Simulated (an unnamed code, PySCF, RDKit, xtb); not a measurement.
# MgBH2OF: from the formula to a structure, part 2 of 2

Only the formula MgBH2OF is given. Aim: find the structure of lowest free energy at 298.15 K, then its properties.

xtb, the unnamed code and PySCF; isolated molecules. The steps go on from the part before.

### 12 Density, orbitals and dipole (PBE0/def2-TZVPD)

Contents of input.yaml:

```yaml
crystal:
  periodic: [false, false, false]
  atoms:
    - {symbol: B, position_ang: [-0.730549, 2.158336, 2.357146]}
    - {symbol: F, position_ang: [-0.625664, 3.142004, 1.311956]}
    - {symbol: Mg, position_ang: [-1.297366, 1.529807, 0.081991]}
    - {symbol: O, position_ang: [-1.135036, 1.007678, 1.919496]}
    - {symbol: H, position_ang: [-0.431746, 2.560716, 3.438144]}
    - {symbol: H, position_ang: [-1.611210, 1.416614, -1.572966]}
basis:
  gaussian:
    orbitals: def2-TZVPD
hamiltonian:
  xc: {name: PBE0}
output:
  forces: true
  orbitals: {seedname: orbitals}
```

Run with:

```console
dft run input.yaml --threads 2 --pin off --max-ram 4350MiB --events-out events.jsonl --progress --plain --runs-dir runs
```

What it wrote, shortened:

```text
Warning: RAYON_NUM_THREADS=2 ignored (pool sized by the plan → 2); use --threads N
Functional definition: PBE0
  name "PBE0"
[...]
956 factors; their error is unknown
[...]
mean field -10914.70615883 eV, -401.1080530836 hartree, gradient 2.1e-5 eV, S^2 0.000000; 0 other end points of the search recorded, 0 dependent functions left out
[...]
reference -10914.70620472 eV, -401.1080547698 hartree; 18, 18 occupied and 152, 152 virtual orbitals, 956 factors
Total energy: -10914.70620472 eV, -401.1080547698 hartree
Atom 0 at    -0.730549     2.158336     2.357146 Å, force    -0.000398    -0.005794     0.009887 eV/Å
Atom 1 at    -0.625664     3.142004     1.311956 Å, force     0.001581     0.013117    -0.013010 eV/Å
Atom 2 at    -1.297366     1.529807     0.081991 Å, force     0.001269     0.006726    -0.004007 eV/Å
Atom 3 at    -1.135036     1.007678     1.919496 Å, force    -0.000694    -0.012565     0.016718 eV/Å
Atom 4 at    -0.431746     2.560716     3.438144 Å, force     0.001203     0.000241     0.005182 eV/Å
Atom 5 at    -1.611210     1.416614    -1.572966 Å, force    -0.002960    -0.001724    -0.014770 eV/Å
Dipole moment:     0.036852     0.112453     0.026411 e Å
```

Run time: 6.6 s. Hardware: 2 threads of Intel Xeon at 2.50GHz (Skylake/Cascade Lake), shared host.

### 13 Frequencies after a tight-binding relaxation (GFN2-xTB)

Contents of start.xyz:

```xyz
6
c080a
B     -0.730549     2.158336     2.357146
F     -0.625664     3.142004     1.311956
Mg    -1.297366     1.529807     0.081991
O     -1.135036     1.007678     1.919496
H     -0.431746     2.560716     3.438144
H     -1.611210     1.416614    -1.572966
```

Run with:

```console
xtb start.xyz --gfn 2 --ohess tight
```

What it wrote, shortened:

```text
* xtb version 6.7.1
[...]
          :  # basis functions                  24          :
[...]
          :  # electrons                        20          :
[...]
          :  Hamiltonian                  GFN2-xTB          :
[...]
          :  net charge                          0          :
          :  unpaired electrons                  0          :
[...]
   *** convergence criteria satisfied after 14 iterations ***
[...]
   *** GEOMETRY OPTIMIZATION CONVERGED AFTER 21 ITERATIONS ***
[...]
   *** convergence criteria satisfied after 3 iterations ***
[...]
         ::                     SUMMARY                     ::
         :::::::::::::::::::::::::::::::::::::::::::::::::::::
         :: total energy             -11.760213682963 Eh    ::
         :: gradient norm              0.000415865338 Eh/a0 ::
         :: HOMO-LUMO gap              5.697298989367 eV    ::
         ::.................................................::
         :: SCC energy               -11.836522194413 Eh    ::
         :: -> isotropic ES            0.118350555953 Eh    ::
         :: -> anisotropic ES          0.004402468934 Eh    ::
         :: -> anisotropic XC         -0.001176592904 Eh    ::
         :: -> dispersion             -0.002160954771 Eh    ::
         :: repulsion energy           0.076308511450 Eh    ::
         :: add. restraining           0.000000000000 Eh    ::
         :: total charge              -0.000000000000 e     ::
         :::::::::::::::::::::::::::::::::::::::::::::::::::::
[...]
        10        2.0000           -0.4191310             -11.4051 (HOMO)
        11                         -0.2097590              -5.7078 (LUMO)
[...]
     #   Z          covCN         q      C6AA      α(0)
     1   5 B        2.556     0.410    16.472     6.957
     2   9 F        0.709    -0.434    13.970     4.413
     3  12 Mg       2.935     0.440   105.943    23.997
     4   8 O        1.480    -0.335    19.776     5.995
     5   1 H        0.946     0.001     3.039     2.725
     6   1 H        0.854    -0.082     5.015     3.509
[...]
          | TOTAL ENERGY              -11.760213682964 Eh   |
          | TOTAL ENTHALPY            -11.730647744905 Eh   |
          | TOTAL FREE ENERGY         -11.767139889073 Eh   |
          | GRADIENT NORM               0.000415968779 Eh/α |
[...]
```

### 14 Electronic excitations (TD-PBE0/def2-SVPD)

An in-house driver calls PySCF's response routines at TD-PBE0/def2-SVPD; it has no typed input.

What it wrote:

```text
coarse grid: 6128 points
cycle   1  E = -400.6325483702  dE =  2.857e-01  |g| = 8.187e-01  |ddm| = 2.942e+00
cycle   2  E = -400.3048502565  dE =  3.277e-01  |g| = 1.505e+00  |ddm| = 2.141e+00
cycle   3  E = -400.7577102103  dE = -4.529e-01  |g| = 1.792e-01  |ddm| = 1.478e+00
cycle   4  E = -400.7629395924  dE = -5.229e-03  |g| = 7.112e-02  |ddm| = 1.969e-01
cycle   5  E = -400.7637338104  dE = -7.942e-04  |g| = 8.069e-03  |ddm| = 5.763e-02
cycle   6  E = -400.7637535009  dE = -1.969e-05  |g| = 1.388e-03  |ddm| = 1.775e-02
cycle   7  E = -400.7637539357  dE = -4.348e-07  |g| = 2.822e-04  |ddm| = 2.183e-03
final grid: 56296 points
cycle   8  E = -400.8112656922  dE = -3.276e-05  |g| = 8.406e-03  |ddm| = 2.918e-02
cycle   9  E = -400.8112341011  dE =  3.159e-05  |g| = 1.550e-02  |ddm| = 1.789e-02
cycle  10  E = -400.8112791862  dE = -4.509e-05  |g| = 4.119e-04  |ddm| = 1.201e-02
cycle  11  E = -400.8112792205  dE = -3.435e-08  |g| = 1.608e-04  |ddm| = 7.871e-04
cycle  12  E = -400.8112792246  dE = -4.107e-09  |g| = 7.800e-05  |ddm| = 1.840e-04
cycle  13  E = -400.8112792256  dE = -9.913e-10  |g| = 1.656e-05  |ddm| = 6.718e-05
converged SCF energy = -400.8112792256

Static polarisability (au): isotropic 40.914, principal 35.948 39.027 47.768

Singlet excitations
state   eV       nm        f      main configurations
  1   6.4278    192.9   0.17450   H->L+1 0.99
  2   6.8113    182.0   0.17401   H->L+2 0.86, H->L 0.12
  3   6.8970    179.8   0.28618   H->L 0.82, H->L+2 0.12
  4   7.1678    173.0   0.00412   H->L+3 0.84, H-1->L+3 0.14
  5   7.7144    160.7   0.01150   H-1->L 0.94
  6   7.8328    158.3   0.00782   H-1->L+3 0.73, H->L+3 0.14
  7   7.8683    157.6   0.02940   H-1->L+1 0.90
  8   7.9963    155.1   0.07826   H->L+4 0.88

Triplet excitations (Tamm-Dancoff, eV): 5.4207 5.6631 6.0615
```

The roots found:

```csv
excited state,energy (eV),strength
1,6.428,0.1745
2,6.811,0.1740
3,6.897,0.2862
4,7.168,0.0041
5,7.714,0.0115
6,7.833,0.0078
7,7.868,0.0294
8,7.996,0.0783
```

### 15 NMR shieldings (GIAO PBE0/pcSseg-1)

An in-house driver calls PySCF's response routines at GIAO PBE0/pcSseg-1; it has no typed input.

What it wrote:

```text
coarse grid: 6128 points
cycle   1  E = -400.8153170978  dE =  3.160e-01  |g| = 8.714e-01  |ddm| = 2.207e+00
cycle   2  E = -400.4939469815  dE =  3.214e-01  |g| = 1.541e+00  |ddm| = 1.306e+00
cycle   3  E = -400.9452131753  dE = -4.513e-01  |g| = 2.092e-01  |ddm| = 9.481e-01
cycle   4  E = -400.9521824193  dE = -6.969e-03  |g| = 6.851e-02  |ddm| = 1.296e-01
cycle   5  E = -400.9528169780  dE = -6.346e-04  |g| = 9.838e-03  |ddm| = 3.648e-02
cycle   6  E = -400.9528401459  dE = -2.317e-05  |g| = 2.064e-03  |ddm| = 1.026e-02
cycle   7  E = -400.9528409292  dE = -7.834e-07  |g| = 2.393e-04  |ddm| = 1.450e-03
final grid: 56296 points
cycle   8  E = -400.9904618235  dE = -2.882e-05  |g| = 9.616e-03  |ddm| = 1.383e-02
cycle   9  E = -400.9904261053  dE =  3.572e-05  |g| = 1.720e-02  |ddm| = 1.266e-02
cycle  10  E = -400.9904775111  dE = -5.141e-05  |g| = 7.524e-04  |ddm| = 8.476e-03
cycle  11  E = -400.9904775906  dE = -7.942e-08  |g| = 1.229e-04  |ddm| = 4.611e-04
cycle  12  E = -400.9904775922  dE = -1.619e-09  |g| = 8.812e-05  |ddm| = 1.008e-04
cycle  13  E = -400.9904775933  dE = -1.133e-09  |g| = 1.612e-05  |ddm| = 4.258e-05
cycle  14  E = -400.9904775933  dE = -4.411e-11  |g| = 2.171e-06  |ddm| = 1.098e-05
converged SCF energy = -400.9904775933

GIAO shielding tensors (ppm)
atom      isotropic    diamagn.    paramagn.     s11        s22        s33       span
  0 B       77.153     196.462    -119.309     26.555     79.064    125.841     99.285
  1 F      261.775     479.985    -218.210    133.905    287.337    364.081    230.176
  2 Mg     505.397     709.811    -204.414    420.207    423.935    672.049    251.842
  3 O      113.106     398.222    -285.116    -62.823    153.032    249.109    311.932
  4 H       26.976      28.023      -1.046     24.332     25.427     31.170      6.837
  5 H       26.626      27.018      -0.393     23.825     24.324     31.728      7.903
```

Isotropic shieldings (absolute, not shifts):

```csv
atoms,shielding (ppm)
B1,77.2
F2,261.8
Mg3,505.4
O4,113.1
H5,26.98
H6,26.63
```

### 16 The cation at the same geometry (PBE0/def2-TZVPD)

input.yaml: that of step 12 with these lines changed.

```diff
@@ -10,8 +10,5 @@
 basis:
-  gaussian:
-    orbitals: def2-TZVPD
-hamiltonian:
-  xc: {name: PBE0}
-output:
-  forces: true
-  orbitals: {seedname: orbitals}
+  gaussian: {orbitals: def2-TZVPD}
+total_charge: 1
+magnetization: {spin_polarized: true, initial_magnetization: 1}
+hamiltonian: {xc: {name: PBE0}}
```

Run with:

```console
dft run input.yaml --threads 2 --pin off --max-ram 4350MiB --events-out events.jsonl --progress --plain --runs-dir runs
```

What it wrote:

```text
Warning: RAYON_NUM_THREADS=2 ignored (pool sized by the plan → 2); use --threads N
Functional definition: PBE0
  name "PBE0"
  parameter a = 0.25
  parameter kappa = 0.804
  parameter beta = 0.06672455060314922
  exchange = (1 - a)*pbe_x(kappa = kappa, mu = beta*pi^2/3) + a*exact_x
  correlation = pbe_c(beta = beta)
956 factors; their error is unknown
mean field evaluation 1: about -10886.9955 eV, gradient 7.3e1 eV
mean field evaluation 2: about -10719.1170 eV, gradient 1.6e2 eV
mean field evaluation 4: about -10902.1811 eV, gradient 2.6e1 eV
mean field evaluation 8: about -10904.2896 eV, gradient 1.3e0 eV
mean field evaluation 16: about -10904.3506 eV, gradient 1.4e-3 eV
mean field -10904.35056569 eV, -400.7274920547 hartree, gradient 2.7e-5 eV, S^2 0.765267; 2 other end points of the search recorded, 0 dependent functions left out
reference -10904.35061669 eV, -400.7274939289 hartree; 18, 17 occupied and 152, 153 virtual orbitals, 956 factors
Total energy: -10904.35061669 eV, -400.7274939289 hartree
```

It took 13 s on 2 threads of Intel Xeon at 2.50GHz (Skylake/Cascade Lake), shared host.

Difference from the parent: 10.36 eV.

### 17 The anion at the same geometry (PBE0/def2-TZVPD)

Contents of input.yaml:

```yaml
basis:
  gaussian:
    orbitals: def2-TZVPD
crystal:
  periodic: [false, false, false]
  atoms:
    - symbol: B
      position_ang: [-0.730549, 2.158336, 2.357146]
    - symbol: F
      position_ang: [-0.625664, 3.142004, 1.311956]
    - symbol: Mg
      position_ang: [-1.297366, 1.529807, 0.081991]
    - symbol: O
      position_ang: [-1.135036, 1.007678, 1.919496]
    - symbol: H
      position_ang: [-0.431746, 2.560716, 3.438144]
    - symbol: H
      position_ang: [-1.611210, 1.416614, -1.572966]
total_charge: -1
magnetization:
  spin_polarized: true
  initial_magnetization: 1
hamiltonian:
  xc: {name: PBE0}
scf:
  lower_state_search: "off"
```

Run with:

```console
dft run input.yaml --threads 2 --pin off --max-ram 4350MiB --events-out events.jsonl --progress --plain --runs-dir runs
```

What it wrote, shortened:

```text
Warning: RAYON_NUM_THREADS=2 ignored (pool sized by the plan → 2); use --threads N
Functional definition: PBE0
  name "PBE0"
[...]
956 factors; their error is unknown
[...]
mean field -10914.11202728 eV, -401.0862191518 hartree, gradient 9.9e-6 eV, S^2 0.750884; 0 other end points of the search recorded, 0 dependent functions left out
reference -10914.11205998 eV, -401.0862203535 hartree; 19, 18 occupied and 151, 152 virtual orbitals, 956 factors
Total energy: -10914.11205998 eV, -401.0862203535 hartree
Checks for a lower state left out: stability, starts, cluster_reference, orbital_swaps, neighbouring_geometries, increment
```

Run time: 9 s. Hardware: 2 threads of Intel Xeon at 2.50GHz (Skylake/Cascade Lake), shared host.

Parent less the species with the added electron: -0.59 eV. The extra electron isn't bound at this geometry, so the number measures the basis, not the molecule.

### 18 The triplet at the same geometry (PBE0/def2-TZVPD)

input.yaml: that of step 17 with these lines changed.

```diff
@@ -1,4 +1 @@
-basis:
-  gaussian:
-    orbitals: def2-TZVPD
 crystal:
@@ -18,9 +15,9 @@
       position_ang: [-1.611210, 1.416614, -1.572966]
-total_charge: -1
+basis:
+  gaussian:
+    orbitals: def2-TZVPD
+hamiltonian:
+  xc: pbe0
 magnetization:
   spin_polarized: true
-  initial_magnetization: 1
-hamiltonian:
-  xc: {name: PBE0}
-scf:
-  lower_state_search: "off"
+  initial_magnetization: 2
```

Run with:

```console
dft run input.yaml --threads 2 --pin off --max-ram 4350MiB --events-out events.jsonl --progress --plain --runs-dir runs
```

What it wrote:

```text
Warning: RAYON_NUM_THREADS=2 ignored (pool sized by the plan → 2); use --threads N
Functional definition: PBE0
  name "PBE0"
  parameter a = 0.25
  parameter kappa = 0.804
  parameter beta = 0.06672455060314922
  exchange = (1 - a)*pbe_x(kappa = kappa, mu = beta*pi^2/3) + a*exact_x
  correlation = pbe_c(beta = beta)
956 factors; their error is unknown
mean field evaluation 1: about -10894.8925 eV, gradient 5.1e1 eV
mean field evaluation 2: about -10633.5297 eV, gradient 1.6e2 eV
mean field evaluation 4: about -10906.9863 eV, gradient 2.6e1 eV
mean field evaluation 8: about -10909.2028 eV, gradient 1.6e-1 eV
mean field evaluation 16: about -10909.2525 eV, gradient 3.5e-3 eV
mean field evaluation 32: about -10908.9083 eV, gradient 3.4e0 eV
mean field -10909.25245088 eV, -400.9076330131 hartree, gradient 3.7e-5 eV, S^2 2.001226; 5 other end points of the search recorded, 0 dependent functions left out
reference -10909.25249145 eV, -400.9076345039 hartree; 19, 17 occupied and 151, 153 virtual orbitals, 956 factors
Total energy: -10909.25249145 eV, -400.9076345039 hartree
```

It took 28 s on 2 threads of Intel Xeon at 2.50GHz (Skylake/Cascade Lake), shared host.

It lies 5.45 eV above the singlet.

### 19 Stability of the closed-shell solution (PBE0/def2-SVP)

Contents of calc.py:

```python
from pyscf import gto, dft

molecule = gto.M(
    atom=[
    ('B', (-0.730549, 2.158336, 2.357146)),
    ('F', (-0.625664, 3.142004, 1.311956)),
    ('Mg', (-1.297366, 1.529807, 0.081991)),
    ('O', (-1.135036, 1.007678, 1.919496)),
    ('H', (-0.431746, 2.560716, 3.438144)),
    ('H', (-1.611210, 1.416614, -1.572966)),
],
    charge=0,
    basis='def2-svp',
    verbose=3,
    max_memory=3100,
    spin=0,
)

mf = dft.RKS(molecule)
mf.xc = 'pbe0'
mf = mf.density_fit(auxbasis='def2-universal-jkfit')
mf.grids.level = 3
mf.max_cycle = 100
mf.kernel()
if not mf.converged:
    mf = mf.newton().run(mf.mo_coeff, mf.mo_occ)

energy = mf.e_tot
print(f'total energy: {energy:.8f} hartree')
mo_i, mo_e, stable_i, stable_e = mf.stability(internal=True, external=True, return_status=True)
print('stable: internal', stable_i, 'external', stable_e)
```

Run with:

```console
OMP_NUM_THREADS=2 python calc.py
```

What it wrote:

```text
converged SCF energy = -400.797277268189
total energy: -400.79727727 hartree
<class 'pyscf.df.df_jk.DFRKS'> wavefunction is stable in the internal stability analysis
<class 'pyscf.df.df_jk.DFRKS'> wavefunction is stable in the real -> complex stability analysis
<class 'pyscf.df.df_jk.DFRKS'> wavefunction is stable in the RHF/RKS -> UHF/UKS stability analysis
stable: internal True external True
```

### 20 Results

What follows sums up all 2 parts.

```
                                                    quantity                                                                    value
                                      lowest structure found                                         [BH]1[O][MgH][F]1 ‡, singlet, Cs
                                               next finalist                            FB[O][MgH], singlet, 0.9 kcal/mol higher in G
                   share at equilibrium, among the finalists                                                                   79.0 %
                                                      funnel  30 starts, 15 minima at GFN2-xTB, 8 screening runs, 4 relaxed, 3 ranked
harmonic wavenumbers, lowest and highest (PBE0-D4/def2-TZVP)                                                        208 and 2688 cm⁻¹
                         rotational constants, same geometry                                              0.3748, 0.2267, 0.1412 cm⁻¹
                             dipole moment (PBE0/def2-TZVPD)                                                                   0.58 D
                               HOMO energy (PBE0/def2-TZVPD)                                                                 -7.94 eV
                               LUMO energy (PBE0/def2-TZVPD)                                                                 -0.52 eV
                             HOMO–LUMO gap (PBE0/def2-TZVPD)                                                                  7.41 eV
                       lowest excitation (TD-PBE0/def2-SVPD)                                                      6.43 eV (f = 0.174)
                strongest of the states computed, same level                                                      6.90 eV (f = 0.286)
         lowest triplet excitation, same level, Tamm-Dancoff                                                                  5.42 eV
                                  vertical ionisation energy                                                                 10.36 eV
                                  vertical electron affinity                       -0.59 eV (unbound: the value depends on the basis)
                               vertical triplet less singlet                                                                 +5.45 eV
```

In words: The search ends on `[BH]1[O][MgH][F]1` ‡. The next finalist is drawn with the same bonds, or is the same ion pair with the metal elsewhere. At 0.9 kcal/mol the two aren't resolved. PBE0-D4/def2-TZVP already puts its bonding pattern lowest among the structures in one piece; HF/def2-TZVPP favours the singlet FB[O][MgH]; MP2/def2-TZVPP favours the singlet B[O][Mg][F]. One minimum inside the window was never screened. Lowest found is not proven lowest: the search is finite, and each finalist counts with one conformer. Patterns outside the rules of the enumeration were met only by chance. Bonds to the alkali or alkaline-earth atom are largely ionic, and its place along soft bends is ill-defined.

‡ marks the bonded skeleton alone, with all bonds drawn single: no Lewis structure was assigned that passes a check against the bond lengths.
